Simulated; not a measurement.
# BaAlGe: the cost of one run

Method: DFT PBEsol, scalar-relativistic, plane waves, PAW.

### 1 The system as given

The structure is hexagonal, space group P-6m2 (No. 187). The conventional cell has a = 4.353 Å, b = 4.353 Å, c = 5.228 Å, α = 90.00°, β = 90.00°, γ = 120.00°. Ba (site symmetry -6m2) is surrounded by 6 Ge at 3.63 Å and 6 Al at 3.63 Å. Al (site symmetry -6m2) has 3 Ge at 2.51 Å as nearest neighbours. Ge (site symmetry -6m2) has 3 Al at 2.51 Å as nearest neighbours.

As a file:

```cif
data_structure
_symmetry_space_group_name_H-M 'P-6m2'
_symmetry_Int_Tables_number 187
_cell_length_a 4.3526
_cell_length_b 4.3526
_cell_length_c 5.2278
_cell_angle_alpha 90.000
_cell_angle_beta 90.000
_cell_angle_gamma 120.000
_cell_volume 85.77
loop_
_atom_site_label
_atom_site_type_symbol
_atom_site_symmetry_multiplicity
_atom_site_Wyckoff_symbol
_atom_site_fract_x
_atom_site_fract_y
_atom_site_fract_z
_atom_site_occupancy
Ba1 Ba 1 a 0.00000 0.00000 0.00000 1
Al1 Al 1 f 0.66667 0.33333 0.50000 1
Ge1 Ge 1 d 0.33333 0.66667 0.50000 1
```

The structure comes from the Materials Project (structure only).

### 2 A single atom displaced

The change: atom 1 (Ba) moved by 0.23 Å.

Contents of input.yaml:

```yaml
crystal:
  lattice:
    - [4.3526167746, 0.0, 0.0]
    - [-2.1763083873, 3.7694766997, 0.0]
    - [0.0, 0.0, 5.2277673]
  atoms:
    - { symbol: Ba, position: [0.0, 0.0, 0.0430394061] }
    - { symbol: Al, position: [0.66666667, 0.33333333, 0.5] }
    - { symbol: Ge, position: [0.33333333, 0.66666667, 0.5] }
basis:
  ecutwfc: 420
kpoints:
  mp_grid: { grid: [12, 12, 8] }
hamiltonian:
  xc: pbesol
scf:
  occupations: { method: gaussian, width: 0.1 }
output:
  forces: true
  stress: true
  eigenvalues: true
  populations: true
```

On the command line:

```
dft run input.yaml --threads 1 --pin off --max-ram 1331MiB --backend cpu --events-out ev --progress --plain --runs-dir out
```

What time and memory should one allow on 1 thread of an x86-64 CPU, shared host?

About 52 s, with a peak of 0.53 GiB.
